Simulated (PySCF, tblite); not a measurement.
**C₄H₁₀BGeN: geometry, infrared bands and NMR shifts**

What infrared bands and NMR shifts should C₄H₁₀BGeN (`B[N](C)[GeH2][C]#CC`) show?

The runs use tblite 0.8.0 and PySCF 2.14.0, with density-fitted response routines of our own; the level of theory stands in each step. All values are computed, except where a source is named. Atoms are numbered from 0 throughout.

### 1 The starting structure

17 atoms, charge 0, multiplicity 1; geometry from: force field or distance geometry start.

Bonds of the start (Å): B0–N1 1.52, N1–C2 1.45, N1–Ge3 1.88, Ge3–C4 1.89, C4–C5 1.21, C5–C6 1.47, B0–H7 1.18, B0–H8 1.18, C2–H9 1.10, C2–H10 1.11, C2–H11 1.12, Ge3–H12 1.57, Ge3–H13 1.54, C6–H14 1.11, C6–H15 1.12, C6–H16 1.10.

### 2 Optimising the geometry with GFN2-xTB

The job: settings as JSON, then the geometry in Å.

```
{"job": {"kind": "relax", "xc": "GFN2-xTB", "basis": "xTB"}, "charge": 0, "multiplicity": 1}
B     -2.883200     0.668200     1.000800
N     -1.721700     0.133600     0.177800
C     -1.538200     0.921200    -1.028200
Ge    -0.182400     0.305100     1.238700
C      1.289600    -0.507700     0.375800
C      2.221400    -1.017600    -0.196000
C      3.362400    -1.634000    -0.880100
H     -3.800700    -0.028000     1.254400
H     -2.895600     1.790000     1.377500
H     -0.702400     0.523500    -1.621400
H     -1.352100     1.995200    -0.803500
H     -2.459000     0.846700    -1.668300
H     -0.412800    -0.412300     2.616100
H      0.126000     1.796600     1.494500
H      4.286800    -1.073400    -0.627400
H      3.459200    -2.690000    -0.532800
H      3.195500    -1.605100    -1.969400
```

Launch:

```bash
OMP_NUM_THREADS=1 python probes_run.py task.json out
```

The driver reads the jobs from task.json and runs them one after another.

The log of the run:

```text
step      E/eV     max force
  0    -534.98089    1.685
  1    -535.07988    0.782
  2    -535.09138    2.620
  3    -535.13121    0.890
  4    -535.14424    0.421
  5    -535.16154    0.338
  6    -535.18539    0.544
  7    -535.20302    0.580
  8    -535.22937    0.445
  9    -535.26048    0.539
 10    -535.30059    0.784
 11    -535.34571    0.887
 12    -535.40499    0.763
 13    -535.47198    0.723
 14    -535.58709    0.985
 15    -535.71064    1.376
 16    -535.73967    1.297
 17    -535.87677    0.694
 18    -535.92684    0.772
 19    -536.02959    0.713
 20    -536.07549    0.668
 21    -536.12712    0.610
 22    -536.14051    0.465
 23    -536.16190    0.285
 24    -536.17624    0.330
 25    -536.18560    0.248
 26    -536.19176    0.197
 27    -536.19568    0.150
 28    -536.19909    0.133
 29    -536.20266    0.160
 30    -536.20562    0.136
 31    -536.20770    0.108
 32    -536.20912    0.097
 33    -536.21031    0.091
 34    -536.21149    0.087
 35    -536.21268    0.068
 36    -536.21380    0.094
 37    -536.21493    0.093
 38    -536.21625    0.082
 39    -536.21772    0.088
 40    -536.21914    0.105
 41    -536.22032    0.093
 42    -536.22136    0.098
 43    -536.22259    0.136
 44    -536.22410    0.141
 45    -536.22547    0.098
 46    -536.22636    0.080
 47    -536.22710    0.084
 48    -536.22812    0.114
 49    -536.22983    0.162
 50    -536.23233    0.173
 51    -536.23488    0.129
 52    -536.23674    0.089
 53    -536.23804    0.107
 54    -536.23952    0.126
 55    -536.24160    0.118
 56    -536.24382    0.097
 57    -536.24573    0.096
 58    -536.24743    0.099
 59    -536.24900    0.120
 60    -536.25051    0.095
 61    -536.25203    0.066
 62    -536.25294    0.069
 63    -536.25358    0.065
 64    -536.25417    0.056
 65    -536.25471    0.058
 66    -536.25531    0.053
 67    -536.25601    0.067
 68    -536.25665    0.078
 69    -536.25730    0.073
 70    -536.25801    0.084
 71    -536.25885    0.082
 72    -536.25981    0.083
 73    -536.26086    0.096
 74    -536.26191    0.083
 75    -536.26305    0.089
 76    -536.26432    0.083
 77    -536.26555    0.105
 78    -536.26647    0.069
 79    -536.26716    0.061
 80    -536.26757    0.053
 81    -536.26795    0.049
 82    -536.26861    0.066
 83    -536.26925    0.059
 84    -536.26976    0.060
 85    -536.27010    0.034
 86    -536.27037    0.045
 87    -536.27066    0.049
 88    -536.27097    0.039
 89    -536.27122    0.037
 90    -536.27138    0.034
 91    -536.27149    0.029
 92    -536.27161    0.023
 93    -536.27173    0.029
 94    -536.27184    0.031
 95    -536.27195    0.026
 96    -536.27210    0.027
 97    -536.27229    0.030
 98    -536.27248    0.026
 99    -536.27262    0.023
100    -536.27273    0.023
101    -536.27284    0.025
102    -536.27295    0.023
103    -536.27304    0.030
104    -536.27312    0.034
105    -536.27322    0.035
106    -536.27336    0.063
107    -536.27355    0.042
108    -536.27381    0.045
109    -536.27410    0.050
110    -536.27441    0.054
111    -536.27487    0.051
112    -536.27538    0.067
113    -536.27570    0.036
114    -536.27592    0.033
115    -536.27609    0.031
116    -536.27637    0.037
117    -536.27665    0.043
118    -536.27697    0.047
119    -536.27724    0.051
120    -536.27754    0.046
121    -536.27786    0.038
122    -536.27818    0.042
123    -536.27845    0.033
124    -536.27866    0.031
125    -536.27879    0.022
126    -536.27888    0.024
127    -536.27896    0.023
128    -536.27911    0.025
129    -536.27926    0.031
130    -536.27944    0.032
131    -536.27956    0.018
132    -536.27962    0.013
133    -536.27965    0.014
134    -536.27968    0.018
135    -536.27973    0.019
136    -536.27979    0.023
137    -536.27986    0.028
138    -536.27992    0.024
139    -536.27996    0.021
140    -536.27999    0.013
141    -536.28000    0.007
```

Relaxation path: (not every step is listed)

```tsv
step	energy from step 0 (eV)	largest force (eV/Å)
0	0.0000	1.6851
1	-0.0990	0.7817
2	-0.1105	2.6198
3	-0.1503	0.8901
4	-0.1633	0.4213
5	-0.1806	0.3381
6	-0.2045	0.5444
7	-0.2221	0.5803
8	-0.2485	0.4451
20	-1.0946	0.6685
32	-1.2282	0.0972
44	-1.2432	0.1409
56	-1.2629	0.0966
68	-1.2758	0.0785
80	-1.2867	0.0528
92	-1.2907	0.0234
104	-1.2922	0.0337
116	-1.2955	0.0374
128	-1.2982	0.0248
136	-1.2989	0.0234
137	-1.2990	0.0277
138	-1.2990	0.0236
139	-1.2991	0.0208
140	-1.2991	0.0128
141	-1.2991	0.0066
```

Distances of close pairs at the start and the end, largest changes first:

```tsv
bond	before (Å)	after (Å)	change (Å)
B0–N1	1.521	1.386	-0.134
Ge3–H12	1.570	1.496	-0.074
C2–H11	1.124	1.088	-0.036
Ge3–H13	1.544	1.512	-0.032
C6–H15	1.116	1.090	-0.026
N1–Ge3	1.877	1.852	-0.025
C6–H14	1.110	1.090	-0.021
C5–C6	1.466	1.446	-0.021
```

The end geometry stands in the next job.

### 3 Vibrational analysis with GFN2-xTB

The job: settings as JSON, then the geometry in Å.

```
{"job": {"kind": "ir", "xc": "GFN2-xTB", "basis": "xTB"}, "charge": 0, "multiplicity": 1}
B     -2.873188     0.242197     0.765361
N     -1.605311     0.658739     0.389582
C     -1.338008     1.259597    -0.905693
Ge    -0.086925     0.522447     1.441082
C      1.245505    -0.414603     0.465793
C      2.081189    -1.005418    -0.173660
C      3.092695    -1.711322    -0.927625
H     -3.011786    -0.245460     1.823084
H     -3.778769     0.387584     0.032276
H     -0.708710     0.599327    -1.511342
H     -0.805164     2.209109    -0.784913
H     -2.268274     1.444824    -1.439229
H     -0.434095    -0.181267     2.714710
H      0.423427     1.924840     1.683529
H      4.062202    -1.234856    -0.785197
H      3.153479    -2.745621    -0.590549
H      2.844735    -1.698087    -1.988587
```

The log of the run:

```text
mode    cm-1     km/mol
  1     -25.1      0.01
  2      39.1      1.18
  3      56.6      0.24
  4     113.1      0.14
  5     140.0      3.61
  6     189.0      9.61
  7     247.2      0.46
  8     293.9      5.59
  9     310.2      0.46
 10     319.1     10.35
 11     338.5     24.35
 12     416.0     42.64
 13     469.9     43.20
 14     475.8     75.44
 15     538.8     31.56
 16     627.9     16.03
 17     697.9    302.17
 18     786.0    191.77
 19     847.6    135.95
 20     894.0     18.11
 21    1007.9     57.80
 22    1015.1      6.79
 23    1015.3      6.49
 24    1065.0      0.15
 25    1109.3      0.89
 26    1139.3     22.57
 27    1183.4     32.39
 28    1381.7      2.48
 29    1388.8    146.11
 30    1428.6     63.27
 31    1446.6      7.46
 32    1447.3      7.75
 33    1480.3      5.52
 34    1489.1     15.82
 35    1905.4    360.69
 36    2029.7    381.15
 37    2299.5    186.99
 38    2584.9    199.72
 39    2609.5    217.51
 40    2910.5     50.18
 41    2933.6     42.99
 42    3007.0     16.01
 43    3007.9     15.66
 44    3013.8     22.28
 45    3015.0     39.10
```

The strongest bands and the atoms that carry them (share of the mass-weighted mode):

```tsv
cm⁻¹	km/mol	atoms
698	302.2	H13 70 %, H12 24 %
786	191.8	H13 50 %, H12 48 %
1389	146.1	N1 29 %, B0 26 %, C2 13 %, H11 12 %
1905	360.7	H13 94 %
2030	381.1	H12 93 %
2300	187.0	C5 54 %, C4 44 %
2585	199.7	H8 64 %, H7 32 %
2610	217.5	H7 61 %, H8 28 %, B0 11 %
```

### 4 NMR shieldings: PBE0/pcSseg-1

Same as in step 3 but for these lines:

```diff
@@ -1,2 +1,2 @@
-{"job": {"kind": "ir", "xc": "GFN2-xTB", "basis": "xTB"}, "charge": 0, "multiplicity": 1}
+{"job": {"kind": "nmr", "xc": "PBE0", "basis": "pcSseg-1"}, "charge": 0, "multiplicity": 1}
 B     -2.873188     0.242197     0.765361
```

Method: GIAO PBE0/pcSseg-1 NMR shielding, non-relativistic, gas phase.

The log of the run:

```text
coarse grid: 63160 points
cycle   1  E = -2314.1139865436  dE = -1.612e-02  |g| = 9.707e-01  |ddm| = 4.138e+00
cycle   2  E = -2314.0848760550  dE =  2.911e-02  |g| = 1.022e+00  |ddm| = 1.383e+00
cycle   3  E = -2314.2073925141  dE = -1.225e-01  |g| = 1.344e-01  |ddm| = 8.090e-01
cycle   4  E = -2314.2093709095  dE = -1.978e-03  |g| = 8.434e-02  |ddm| = 1.321e-01
cycle   5  E = -2314.2108755582  dE = -1.505e-03  |g| = 1.687e-02  |ddm| = 6.648e-02
cycle   6  E = -2314.2109328051  dE = -5.725e-05  |g| = 7.256e-03  |ddm| = 1.532e-02
cycle   7  E = -2314.2109446419  dE = -1.184e-05  |g| = 1.410e-03  |ddm| = 5.941e-03
cycle   8  E = -2314.2109451455  dE = -5.035e-07  |g| = 2.824e-04  |ddm| = 1.399e-03
final grid: 133792 points
cycle   9  E = -2314.2109438568  dE = -2.549e-08  |g| = 3.558e-04  |ddm| = 2.009e-03
cycle  10  E = -2314.2109437990  dE =  5.782e-08  |g| = 6.013e-04  |ddm| = 6.482e-04
cycle  11  E = -2314.2109438845  dE = -8.550e-08  |g| = 1.247e-04  |ddm| = 4.527e-04
cycle  12  E = -2314.2109438881  dE = -3.663e-09  |g| = 1.699e-05  |ddm| = 8.774e-05
cycle  13  E = -2314.2109438882  dE = -5.821e-11  |g| = 6.399e-06  |ddm| = 1.695e-05
converged SCF energy = -2314.2109438882

GIAO shielding tensors (ppm)
atom      isotropic    diamagn.    paramagn.     s11        s22        s33       span
  0 B       59.132     196.472    -137.340     26.193     44.943    106.259     80.067
  1 N      124.667     328.596    -203.929     -6.886    140.591    240.296    247.182
  2 C      141.383     247.290    -105.907    114.590    126.321    183.239     68.649
  3 Ge    1432.956    2755.916   -1322.961   1323.503   1391.014   1584.350    260.848
  4 C      105.532     270.295    -164.763     17.391     26.230    272.974    255.583
  5 C       72.409     273.044    -200.635    -27.577    -20.440    265.245    292.822
  6 C      181.046     251.993     -70.946    172.437    172.836    197.866     25.428
  7 H       27.070      31.359      -4.289     24.209     25.958     31.043      6.834
  8 H       26.647      31.048      -4.401     24.283     26.546     29.114      4.831
  9 H       28.077      32.768      -4.692     23.008     27.942     33.280     10.272
 10 H       28.682      30.351      -1.670     24.645     26.738     34.662     10.016
 11 H       28.255      30.461      -2.206     24.461     26.614     33.690      9.228
 12 H       26.717      29.284      -2.567     19.999     21.890     38.263     18.264
 13 H       26.708      28.936      -2.228     20.370     22.007     37.748     17.379
 14 H       29.606      26.561       3.045     24.536     27.831     36.451     11.915
 15 H       29.628      27.478       2.150     24.494     27.837     36.552     12.058
 16 H       29.630      30.697      -1.067     24.428     28.235     36.227     11.799
```

Run time: 52 s. Hardware: 1 thread of Intel Xeon at 2.70GHz, shared host; peak memory 0.91 GiB.

The references, computed at this level on geometries of the same kind, shield at (ppm): 1H TMS 31.72, 13C TMS 186.9, 15N NH3 267.7, 11B BF3·OEt2 100.1, 73Ge GeMe4 1331. Their shielding less the atom's gives the shift. The references are single molecules in the gas phase, so shifts against H2O, NH3, PH3, H3PO4 or CFCl3 are not on the usual liquid scales and can be off by tens of ppm. Atoms listed in one row are averaged.

```tsv
atoms	environment	σ (ppm)	δ (ppm)
C5	alkyne carbon	72.4	114.5
C4	alkyne carbon	105.5	81.4
C2	methyl carbon bonded to N	141.4	45.5
C6	propargylic methyl carbon	181.0	5.9
H12, H13	hydrogen on a germanium bonded to C, N	26.71	5.00
H7, H8	hydrogen on a boron bonded to N	26.86	4.86
H9, H10, H11	hydrogen on a methyl carbon bonded to N	28.34	3.38
H14, H15, H16	hydrogen on a propargylic methyl carbon	29.62	2.10
B0	boron bonded to N, 2 H	59.1	40.9
N1	nitrogen bonded to C, B, Ge	124.7	143.1
Ge3	germanium bonded to C, N, 2 H	1433	-102
```

Charges from the same density, by scheme (e):

```tsv
atoms	Mulliken	IAO	Hirshfeld	ESP fit
B0	0.16	-0.05	0.08	0.11
N1	-0.83	-0.42	-0.18	-0.09
C2	-0.06	-0.30	-0.07	-0.37
Ge3	0.73	0.80	0.42	0.40
C4	-0.37	-0.37	-0.19	-0.41
C5	-0.26	0.00	-0.03	0.21
C6	-0.16	-0.44	-0.09	-0.55
```

Mayer bond orders: B0–N1 1.35, N1–C2 0.92, N1–Ge3 0.76, Ge3–C4 0.83, C4–C5 2.77, C5–C6 1.17.

### 5 Summary of results

```
                                                              quantity                       value
                             strongest single infrared mode (GFN2-xTB)       2030 cm⁻¹, 381 km/mol
                                          zero-point energy (GFN2-xTB)               78.2 kcal/mol
                                13C shifts against TMS (PBE0/pcSseg-1)  114.5, 81.4, 45.5, 5.9 ppm
1H shifts against TMS (PBE0/pcSseg-1, means over atoms taken as alike)  5.00, 4.86, 3.38, 2.10 ppm
                           11B shifts against BF3·OEt2 (PBE0/pcSseg-1)                    40.9 ppm
                                15N shifts against NH3 (PBE0/pcSseg-1)                   143.1 ppm
                             73Ge shifts against GeMe4 (PBE0/pcSseg-1)                    -102 ppm
```

What this shows: Relaxing lowered the energy by 1.299 eV in 141 steps; the close pair that moved most is B0–N1, from 1.521 to 1.386 Å. The lowest mode is imaginary (25i cm⁻¹), so the xTB geometry is not a minimum. The strongest single mode, at 2030 cm⁻¹, moves mainly H12. GFN2-xTB is a fitted tight-binding method: band positions and strengths are rough. Its intensities can rank the bands wrongly. At PBE0/pcSseg-1: The largest span, 293 ppm, is at C5, where the paramagnetic term is -201 ppm. Spin-orbit coupling is left out, which matters for shieldings and couplings at and beside the heavy atoms.
